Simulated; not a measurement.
# An S vacancy in chalcopyrite AgInS2, 63 atoms, charge +2

How high is the barrier for this jump? The start is relaxed, a band joins it to the far end, and PBEsol and HSE06 are the levels used.

All numbers are computed with an electronic-structure code (PAW, plane waves).

## 1. Starting point

63 atoms (16 Ag, 16 In, 31 S); a = 11.606 Å, b = 11.606 Å, c = 11.327 Å, α = 90.00°, β = 90.00°, γ = 90.00°. All atoms were shaken off their sites by about 0.02 Å along each axis. Defect site 1: (0.623, 0.625, 0.625).

The runs, in order: (2) PBEsol relaxation at the single k point (¼, ¼, ¼), on 1 × NVIDIA GB200 with 8 threads of Arm Neoverse-V2; (3) HSE06 single point at the single k point (¼, ¼, ¼), on 1 × NVIDIA GB200 with 8 threads of Arm Neoverse-V2; (4) PBEsol band at the single k point (¼, ¼, ¼), on 1 × NVIDIA GB200 with 8 threads of Arm Neoverse-V2; (5) HSE06 single point at the single k point (¼, ¼, ¼), on 1 × NVIDIA GB200 with 8 threads of Arm Neoverse-V2.

## 2. Relaxing the atoms with PBEsol

in.yaml

```yaml
crystal:
  lattice:
    - [11.606432, -0.000162, -0.000130]
    - [-0.000162, 11.606432, -0.000130]
    - [-0.000123, -0.000123, 11.327390]
  atoms:
    - { symbol: Ag, position: [0.002012, 0.001285, 0.001999] }
    - { symbol: Ag, position: [0.999316, 0.502079, 0.999153] }
    - { symbol: Ag, position: [0.499624, 0.000206, 0.999624] }
    - { symbol: Ag, position: [0.501698, 0.498466, 0.000620] }
    - { symbol: Ag, position: [0.999702, 0.248982, 0.248330] }
    - { symbol: Ag, position: [0.997843, 0.748953, 0.252464] }
    - { symbol: Ag, position: [0.501297, 0.249510, 0.247531] }
    - { symbol: Ag, position: [0.503542, 0.750085, 0.250847] }
    - { symbol: Ag, position: [0.251040, 0.001160, 0.749702] }
    - { symbol: Ag, position: [0.253632, 0.501182, 0.750581] }
    - { symbol: Ag, position: [0.749807, 0.997950, 0.752017] }
    - { symbol: Ag, position: [0.749288, 0.501824, 0.750126] }
    - { symbol: Ag, position: [0.250623, 0.245903, 0.500557] }
    - { symbol: Ag, position: [0.251726, 0.751854, 0.501499] }
    - { symbol: Ag, position: [0.748194, 0.251226, 0.501778] }
    - { symbol: Ag, position: [0.751378, 0.751338, 0.501900] }
    - { symbol: In, position: [0.000548, 0.999003, 0.500579] }
    - { symbol: In, position: [0.999956, 0.501346, 0.498499] }
    - { symbol: In, position: [0.501391, 0.002746, 0.499108] }
    - { symbol: In, position: [0.500502, 0.499555, 0.500746] }
    - { symbol: In, position: [0.248557, 0.002652, 0.250161] }
    - { symbol: In, position: [0.248984, 0.502877, 0.249602] }
    - { symbol: In, position: [0.747237, 0.003087, 0.251723] }
    - { symbol: In, position: [0.748941, 0.500460, 0.251302] }
    - { symbol: In, position: [0.250273, 0.249019, 0.999907] }
    - { symbol: In, position: [0.246619, 0.754755, 0.997623] }
    - { symbol: In, position: [0.751164, 0.250479, 0.001554] }
    - { symbol: In, position: [0.750648, 0.753488, 0.999392] }
    - { symbol: In, position: [0.000758, 0.250665, 0.751320] }
    - { symbol: In, position: [0.999865, 0.746814, 0.751180] }
    - { symbol: In, position: [0.500187, 0.249570, 0.750707] }
    - { symbol: In, position: [0.497321, 0.748074, 0.754224] }
    - { symbol: S, position: [0.127548, 0.123609, 0.125326] }
    - { symbol: S, position: [0.128984, 0.622761, 0.122640] }
    - { symbol: S, position: [0.624686, 0.124433, 0.124203] }
    - { symbol: S, position: [0.626782, 0.623587, 0.124891] }
    - { symbol: S, position: [0.122745, 0.124837, 0.622975] }
    - { symbol: S, position: [0.123842, 0.623462, 0.625639] }
    - { symbol: S, position: [0.622283, 0.126306, 0.625196] }
    - { symbol: S, position: [0.366832, 0.374467, 0.121480] }
    - { symbol: S, position: [0.376061, 0.877259, 0.124501] }
    - { symbol: S, position: [0.873980, 0.374680, 0.125196] }
    - { symbol: S, position: [0.869146, 0.871856, 0.124704] }
    - { symbol: S, position: [0.372685, 0.122420, 0.375113] }
    - { symbol: S, position: [0.375663, 0.622784, 0.374836] }
    - { symbol: S, position: [0.875874, 0.118529, 0.376077] }
    - { symbol: S, position: [0.872398, 0.623664, 0.375752] }
    - { symbol: S, position: [0.122967, 0.378379, 0.373675] }
    - { symbol: S, position: [0.127051, 0.877065, 0.376877] }
    - { symbol: S, position: [0.626881, 0.375767, 0.374056] }
    - { symbol: S, position: [0.622865, 0.878321, 0.375159] }
    - { symbol: S, position: [0.123691, 0.374167, 0.875149] }
    - { symbol: S, position: [0.125657, 0.874365, 0.877228] }
    - { symbol: S, position: [0.623131, 0.372968, 0.878698] }
    - { symbol: S, position: [0.626007, 0.873791, 0.874493] }
    - { symbol: S, position: [0.375685, 0.377884, 0.625519] }
    - { symbol: S, position: [0.378063, 0.876079, 0.627150] }
    - { symbol: S, position: [0.872800, 0.375482, 0.624743] }
    - { symbol: S, position: [0.877839, 0.876638, 0.624130] }
    - { symbol: S, position: [0.376748, 0.127950, 0.872461] }
    - { symbol: S, position: [0.377400, 0.626531, 0.871535] }
    - { symbol: S, position: [0.877007, 0.126488, 0.875286] }
    - { symbol: S, position: [0.874039, 0.628863, 0.872390] }
  symmetry: { detect: false }
kpoints:
  mp_grid: { grid: [1, 1, 1], shift: [0.25, 0.25, 0.25] }
hamiltonian:
  xc: pbesol
total_charge: 2
scf:
  occupations: { method: fermi_dirac, width: 0.01 }
relax:
  f_tol: 0.03
  max_steps: 80
  escape_saddle: false
  adjacent_minimum: "off"
output:
  forces: true
  eigenvalues: true
  populations: true
  charged_corrections: { epsilon: 9 }
```

Launch:

```
$ dft run in.yaml --threads 8 --pin off --max-ram 118750MiB --runs-dir r --events-out ev --progress --plain --backend cuda --devices 0, --max-vram 170GiB
```

The log of this run was not kept. Its report gave:

| item | value |
| --- | --- |
| plane waves | 29797 |
| k points | 1 |
| bands | 418 |
| electrons | 696 |
| SCF iterations of the last step | 4 |
| free energy (eV) | -236234.2806 |
| E at zero smearing (eV) | -236234.2806 |
| Fermi energy (eV) | 7.537 |
| largest force (eV/Å) | 0.011 on atom 61 |
| monopole term (eV) | 0.788 |

Run time: 8.7 s. Hardware: 1 × NVIDIA GB200 with 8 threads of Arm Neoverse-V2, shared host; peak host memory 2.1 GiB.

Recorded steps of the relaxation:

| accepted step | energy change (eV) | largest force component (eV/Å) | SCF cycles |
| --- | --- | --- | --- |
| 1 | 0.000 | 0.751 | 8 |
| 2 | -0.574 | 0.399 | 7 |
| 3 | -0.876 | 0.289 | 7 |
| 4 | -1.121 | 0.210 | 6 |
| 5 | -1.277 | 0.121 | 6 |
| 6 | -1.339 | 0.108 | 8 |
| 7 | -1.359 | 0.051 | 8 |
| 8 | -1.362 | 0.056 | 9 |
| 9 | -1.364 | 0.045 | 8 |
| 10 | -1.366 | 0.010 | 5 |
| 11 | -1.366 | 0.010 | 4 |

Largest shifts, less the median shift:

| atom | shift (Å) | dx | dy | dz |
| --- | --- | --- | --- | --- |
| In20 | 1.000 | -0.487 | -0.661 | -0.572 |
| In32 | 0.920 | -0.426 | 0.670 | 0.465 |
| Ag16 | 0.715 | 0.433 | 0.375 | -0.427 |
| Ag12 | 0.713 | 0.454 | -0.384 | 0.393 |
| Ag15 | 0.268 | 0.143 | -0.213 | 0.077 |
| S34 | 0.253 | -0.249 | 0.043 | 0.016 |
| S57 | 0.253 | -0.028 | -0.142 | -0.208 |
| Ag11 | 0.246 | 0.120 | 0.203 | -0.070 |

Neighbours of the vacant site, before and after:

| atom | before (Å) | after (Å) | own shift (Å) |
| --- | --- | --- | --- |
| Ag12 | 2.491 | 3.208 | 0.717 |
| Ag16 | 2.514 | 3.224 | 0.711 |
| In32 | 2.511 | 3.414 | 0.918 |
| In20 | 2.473 | 3.470 | 1.001 |

At the single k point (¼, ¼, ¼) the filled levels end at 6.953 eV and the empty ones begin at 8.122 eV, a spacing of 1.17 eV.

## 3. Single point with HSE06

in.yaml

```yaml
crystal:
  lattice:
    - [11.606432, -0.000162, -0.000130]
    - [-0.000162, 11.606432, -0.000130]
    - [-0.000123, -0.000123, 11.327390]
  atoms:
    - { symbol: Ag, position: [0.002064, 0.998174, 0.003068] }
    - { symbol: Ag, position: [0.990920, 0.497802, 0.989364] }
    - { symbol: Ag, position: [0.499222, 0.996012, 0.001628] }
    - { symbol: Ag, position: [0.497330, 0.501224, 0.002315] }
    - { symbol: Ag, position: [0.002136, 0.253848, 0.247802] }
    - { symbol: Ag, position: [0.989598, 0.754600, 0.262276] }
    - { symbol: Ag, position: [0.499544, 0.261680, 0.257286] }
    - { symbol: Ag, position: [0.498115, 0.749673, 0.250599] }
    - { symbol: Ag, position: [0.263626, 0.990197, 0.746948] }
    - { symbol: Ag, position: [0.244907, 0.513481, 0.761069] }
    - { symbol: Ag, position: [0.760278, 0.015033, 0.746064] }
    - { symbol: Ag, position: [0.788529, 0.468359, 0.785007] }
    - { symbol: Ag, position: [0.258674, 0.258133, 0.505303] }
    - { symbol: Ag, position: [0.244299, 0.737172, 0.490273] }
    - { symbol: Ag, position: [0.760588, 0.232439, 0.508750] }
    - { symbol: Ag, position: [0.788774, 0.783240, 0.464381] }
    - { symbol: In, position: [0.008209, 0.004752, 0.497960] }
    - { symbol: In, position: [0.001587, 0.494743, 0.501876] }
    - { symbol: In, position: [0.500392, 0.000594, 0.497173] }
    - { symbol: In, position: [0.458675, 0.442211, 0.450494] }
    - { symbol: In, position: [0.250553, 0.002532, 0.249085] }
    - { symbol: In, position: [0.235290, 0.500771, 0.238848] }
    - { symbol: In, position: [0.747399, 0.003856, 0.248209] }
    - { symbol: In, position: [0.748747, 0.499098, 0.244623] }
    - { symbol: In, position: [0.250372, 0.247496, 0.999772] }
    - { symbol: In, position: [0.236570, 0.750290, 0.009529] }
    - { symbol: In, position: [0.746834, 0.248745, 0.001304] }
    - { symbol: In, position: [0.748210, 0.752021, 0.004603] }
    - { symbol: In, position: [0.008374, 0.245137, 0.751758] }
    - { symbol: In, position: [0.001823, 0.755777, 0.747631] }
    - { symbol: In, position: [0.500827, 0.249924, 0.751299] }
    - { symbol: In, position: [0.460696, 0.805393, 0.795516] }
    - { symbol: S, position: [0.126529, 0.124928, 0.124458] }
    - { symbol: S, position: [0.107602, 0.626015, 0.124281] }
    - { symbol: S, position: [0.620208, 0.127733, 0.126686] }
    - { symbol: S, position: [0.624292, 0.624930, 0.124576] }
    - { symbol: S, position: [0.133262, 0.122989, 0.626468] }
    - { symbol: S, position: [0.119385, 0.624445, 0.624974] }
    - { symbol: S, position: [0.618493, 0.123340, 0.625677] }
    - { symbol: S, position: [0.369065, 0.376497, 0.124502] }
    - { symbol: S, position: [0.369808, 0.872549, 0.125880] }
    - { symbol: S, position: [0.871834, 0.373668, 0.122886] }
    - { symbol: S, position: [0.871329, 0.877207, 0.126288] }
    - { symbol: S, position: [0.374891, 0.124619, 0.375230] }
    - { symbol: S, position: [0.371110, 0.613570, 0.364669] }
    - { symbol: S, position: [0.879897, 0.121217, 0.369885] }
    - { symbol: S, position: [0.872570, 0.613677, 0.377546] }
    - { symbol: S, position: [0.126854, 0.374157, 0.375392] }
    - { symbol: S, position: [0.127597, 0.876397, 0.373196] }
    - { symbol: S, position: [0.641227, 0.368747, 0.381538] }
    - { symbol: S, position: [0.623392, 0.876108, 0.371815] }
    - { symbol: S, position: [0.127569, 0.373310, 0.875783] }
    - { symbol: S, position: [0.126993, 0.876244, 0.873631] }
    - { symbol: S, position: [0.622661, 0.374948, 0.876563] }
    - { symbol: S, position: [0.636956, 0.884262, 0.873232] }
    - { symbol: S, position: [0.376002, 0.384779, 0.638088] }
    - { symbol: S, position: [0.375718, 0.863442, 0.609021] }
    - { symbol: S, position: [0.881726, 0.365531, 0.624960] }
    - { symbol: S, position: [0.881631, 0.884251, 0.624753] }
    - { symbol: S, position: [0.375764, 0.125568, 0.873938] }
    - { symbol: S, position: [0.372045, 0.635508, 0.883665] }
    - { symbol: S, position: [0.879166, 0.129632, 0.880189] }
    - { symbol: S, position: [0.872276, 0.637312, 0.871853] }
  symmetry: { detect: false }
kpoints:
  mp_grid: { grid: [1, 1, 1], shift: [0.25, 0.25, 0.25] }
hamiltonian:
  xc: hse06
total_charge: 2
scf:
  occupations: { method: fermi_dirac, width: 0.01 }
output:
  forces: true
  eigenvalues: true
  populations: true
  charged_corrections: { epsilon: 9 }
  eigenstates: { kpoints: [[0.25, 0.25, 0.25]], e_range: [-6.0, 6.0], localisation: true }
```

Launch:

```
$ dft run in.yaml --threads 8 --pin off --max-ram 118750MiB --runs-dir r --events-out ev --progress --plain --backend cuda --devices 0, --max-vram 170GiB
```

From the report of the run (the log itself wasn't saved):

| item | value |
| --- | --- |
| plane waves | 29797 |
| k points | 1 |
| bands | 418 |
| electrons | 696 |
| SCF iterations | 24 |
| outer exchange loops | 3 |
| free energy (eV) | -239153.9224 |
| E at zero smearing (eV) | -239153.9224 |
| Fermi energy (eV) | 7.463 |
| largest force (eV/Å) | 0.550 on atom 61 |
| monopole term (eV) | 0.788 |

Wall time 30 s (1 × NVIDIA GB200 with 8 threads of Arm Neoverse-V2, shared host); peak host memory 4.8 GiB.

Spacing of the frontier levels at the single k point (¼, ¼, ¼): 2.17 eV (6.378 to 8.548 eV).

The states next to the gap (eigenstates.tsv), from the top filled level:

| level (eV) | spin | filling | atoms sharing it | main element | its share | largest atom |
| --- | --- | --- | --- | --- | --- | --- |
| -0.39 | both | 2.00 | 41.0 | S | 0.60 | – |
| -0.33 | both | 2.00 | 41.2 | S | 0.60 | – |
| -0.27 | both | 2.00 | 42.9 | S | 0.62 | – |
| -0.24 | both | 2.00 | 33.9 | S | 0.60 | – |
| -0.19 | both | 2.00 | 30.1 | S | 0.59 | – |
| -0.11 | both | 2.00 | 45.7 | S | 0.63 | – |
| 0.00 | both | 2.00 | 44.3 | S | 0.63 | – |
| 2.17 | both | 0.00 | 36.4 | S | 0.49 | – |


## 4. Elastic band between the two sites

in.yaml, as its differences from that of step 3:

```diff
@@ -73,3 +73,3 @@
 hamiltonian:
-  xc: hse06
+  xc: pbesol
 total_charge: 2
@@ -77,7 +77,70 @@
   occupations: { method: fermi_dirac, width: 0.01 }
-output:
-  forces: true
-  eigenvalues: true
-  populations: true
-  charged_corrections: { epsilon: 9 }
-  eigenstates: { kpoints: [[0.25, 0.25, 0.25]], e_range: [-6.0, 6.0], localisation: true }
+neb:
+  images: 5
+  f_tol: 0.06
+  max_iterations: 90
+  relax_end_points: true
+  final_atoms:
+    - { symbol: Ag, position: [0.002064, 0.998174, 0.003068] }
+    - { symbol: Ag, position: [0.990920, 0.497802, 0.989364] }
+    - { symbol: Ag, position: [0.499222, 0.996012, 0.001628] }
+    - { symbol: Ag, position: [0.497330, 0.501224, 0.002315] }
+    - { symbol: Ag, position: [0.002136, 0.253848, 0.247802] }
+    - { symbol: Ag, position: [0.989598, 0.754600, 0.262276] }
+    - { symbol: Ag, position: [0.499544, 0.261680, 0.257286] }
+    - { symbol: Ag, position: [0.498115, 0.749673, 0.250599] }
+    - { symbol: Ag, position: [0.263626, 0.990197, 0.746948] }
+    - { symbol: Ag, position: [0.244907, 0.513481, 0.761069] }
+    - { symbol: Ag, position: [0.760278, 0.015033, 0.746064] }
+    - { symbol: Ag, position: [0.788529, 0.468359, 0.785007] }
+    - { symbol: Ag, position: [0.258674, 0.258133, 0.505303] }
+    - { symbol: Ag, position: [0.244299, 0.737172, 0.490273] }
+    - { symbol: Ag, position: [0.760588, 0.232439, 0.508750] }
+    - { symbol: Ag, position: [0.788774, 0.783240, 0.464381] }
+    - { symbol: In, position: [0.008209, 0.004752, 0.497960] }
+    - { symbol: In, position: [0.001587, 0.494743, 0.501876] }
+    - { symbol: In, position: [0.500392, 0.000594, 0.497173] }
+    - { symbol: In, position: [0.458675, 0.442211, 0.450494] }
+    - { symbol: In, position: [0.250553, 0.002532, 0.249085] }
+    - { symbol: In, position: [0.235290, 0.500771, 0.238848] }
+    - { symbol: In, position: [0.747399, 0.003856, 0.248209] }
+    - { symbol: In, position: [0.748747, 0.499098, 0.244623] }
+    - { symbol: In, position: [0.250372, 0.247496, 0.999772] }
+    - { symbol: In, position: [0.236570, 0.750290, 0.009529] }
+    - { symbol: In, position: [0.746834, 0.248745, 0.001304] }
+    - { symbol: In, position: [0.748210, 0.752021, 0.004603] }
+    - { symbol: In, position: [0.008374, 0.245137, 0.751758] }
+    - { symbol: In, position: [0.001823, 0.755777, 0.747631] }
+    - { symbol: In, position: [0.500827, 0.249924, 0.751299] }
+    - { symbol: In, position: [0.460696, 0.805393, 0.795516] }
+    - { symbol: S, position: [0.126529, 0.124928, 0.124458] }
+    - { symbol: S, position: [0.107602, 0.626015, 0.124281] }
+    - { symbol: S, position: [0.620208, 0.127733, 0.126686] }
+    - { symbol: S, position: [0.624292, 0.624930, 0.124576] }
+    - { symbol: S, position: [0.133262, 0.122989, 0.626468] }
+    - { symbol: S, position: [0.119385, 0.624445, 0.624974] }
+    - { symbol: S, position: [0.618493, 0.123340, 0.625677] }
+    - { symbol: S, position: [0.369065, 0.376497, 0.124502] }
+    - { symbol: S, position: [0.369808, 0.872549, 0.125880] }
+    - { symbol: S, position: [0.871834, 0.373668, 0.122886] }
+    - { symbol: S, position: [0.871329, 0.877207, 0.126288] }
+    - { symbol: S, position: [0.374891, 0.124619, 0.375230] }
+    - { symbol: S, position: [0.371110, 0.613570, 0.364669] }
+    - { symbol: S, position: [0.879897, 0.121217, 0.369885] }
+    - { symbol: S, position: [0.872570, 0.613677, 0.377546] }
+    - { symbol: S, position: [0.126854, 0.374157, 0.375392] }
+    - { symbol: S, position: [0.127597, 0.876397, 0.373196] }
+    - { symbol: S, position: [0.641227, 0.368747, 0.381538] }
+    - { symbol: S, position: [0.623392, 0.876108, 0.371815] }
+    - { symbol: S, position: [0.127569, 0.373310, 0.875783] }
+    - { symbol: S, position: [0.126993, 0.876244, 0.873631] }
+    - { symbol: S, position: [0.622661, 0.374948, 0.876563] }
+    - { symbol: S, position: [0.636956, 0.884262, 0.873232] }
+    - { symbol: S, position: [0.376002, 0.384779, 0.638088] }
+    - { symbol: S, position: [0.622860, 0.625010, 0.625000] }
+    - { symbol: S, position: [0.881726, 0.365531, 0.624960] }
+    - { symbol: S, position: [0.881631, 0.884251, 0.624753] }
+    - { symbol: S, position: [0.375764, 0.125568, 0.873938] }
+    - { symbol: S, position: [0.372045, 0.635508, 0.883665] }
+    - { symbol: S, position: [0.879166, 0.129632, 0.880189] }
+    - { symbol: S, position: [0.872276, 0.637312, 0.871853] }
```

Launch:

```
$ dft run in.yaml --threads 8 --pin off --max-ram 118750MiB --runs-dir r --events-out ev --progress --plain --backend cuda --devices 0, --max-vram 170GiB
```

From the report of the run (the log itself wasn't saved):

| item | value |
| --- | --- |
| plane waves | 29797 |
| k points | 1 |
| bands | 418 |
| electrons | 696 |
| SCF iterations of the last step | 7 |
| free energy (eV) | -236233.3273 |
| E at zero smearing (eV) | -236233.3273 |
| Fermi energy (eV) | 7.447 |
| largest force (eV/Å) | 0.042 on atom 57 |

It took 50 s on 1 × NVIDIA GB200 with 8 threads of Arm Neoverse-V2, shared host; peak host memory 3.2 GiB.

The converged band, image by image:

| image | path (Å) | energy (eV) | S57: x | y | z (Å) |
| --- | --- | --- | --- | --- | --- |
| 0 | 0.00 | 0.000 | 4.361 | 10.021 | 6.899 |
| 1 | 1.06 | 0.372 | 4.688 | 9.625 | 6.805 |
| 2 | 2.13 | 0.687 | 5.198 | 9.065 | 6.590 |
| 3 | 3.19 | 0.953 | 5.799 | 8.693 | 6.578 |
| 4 | 4.26 | 0.694 | 6.403 | 8.332 | 6.593 |
| 5 | 5.32 | 0.363 | 6.929 | 7.759 | 6.825 |
| 6 | 6.39 | -0.006 | 7.243 | 7.354 | 6.934 |

At the highest image the nearest atoms to S57 are In32 at 2.40 Å, In20 at 2.74 Å, In19 at 2.74 Å, S45 at 3.39 Å, S51 at 3.40 Å.

The barrier read from these images is 0.95 eV, at the single k point (¼, ¼, ¼) in a cell of 63 atoms.

(Part 1 of 2 ends here.)
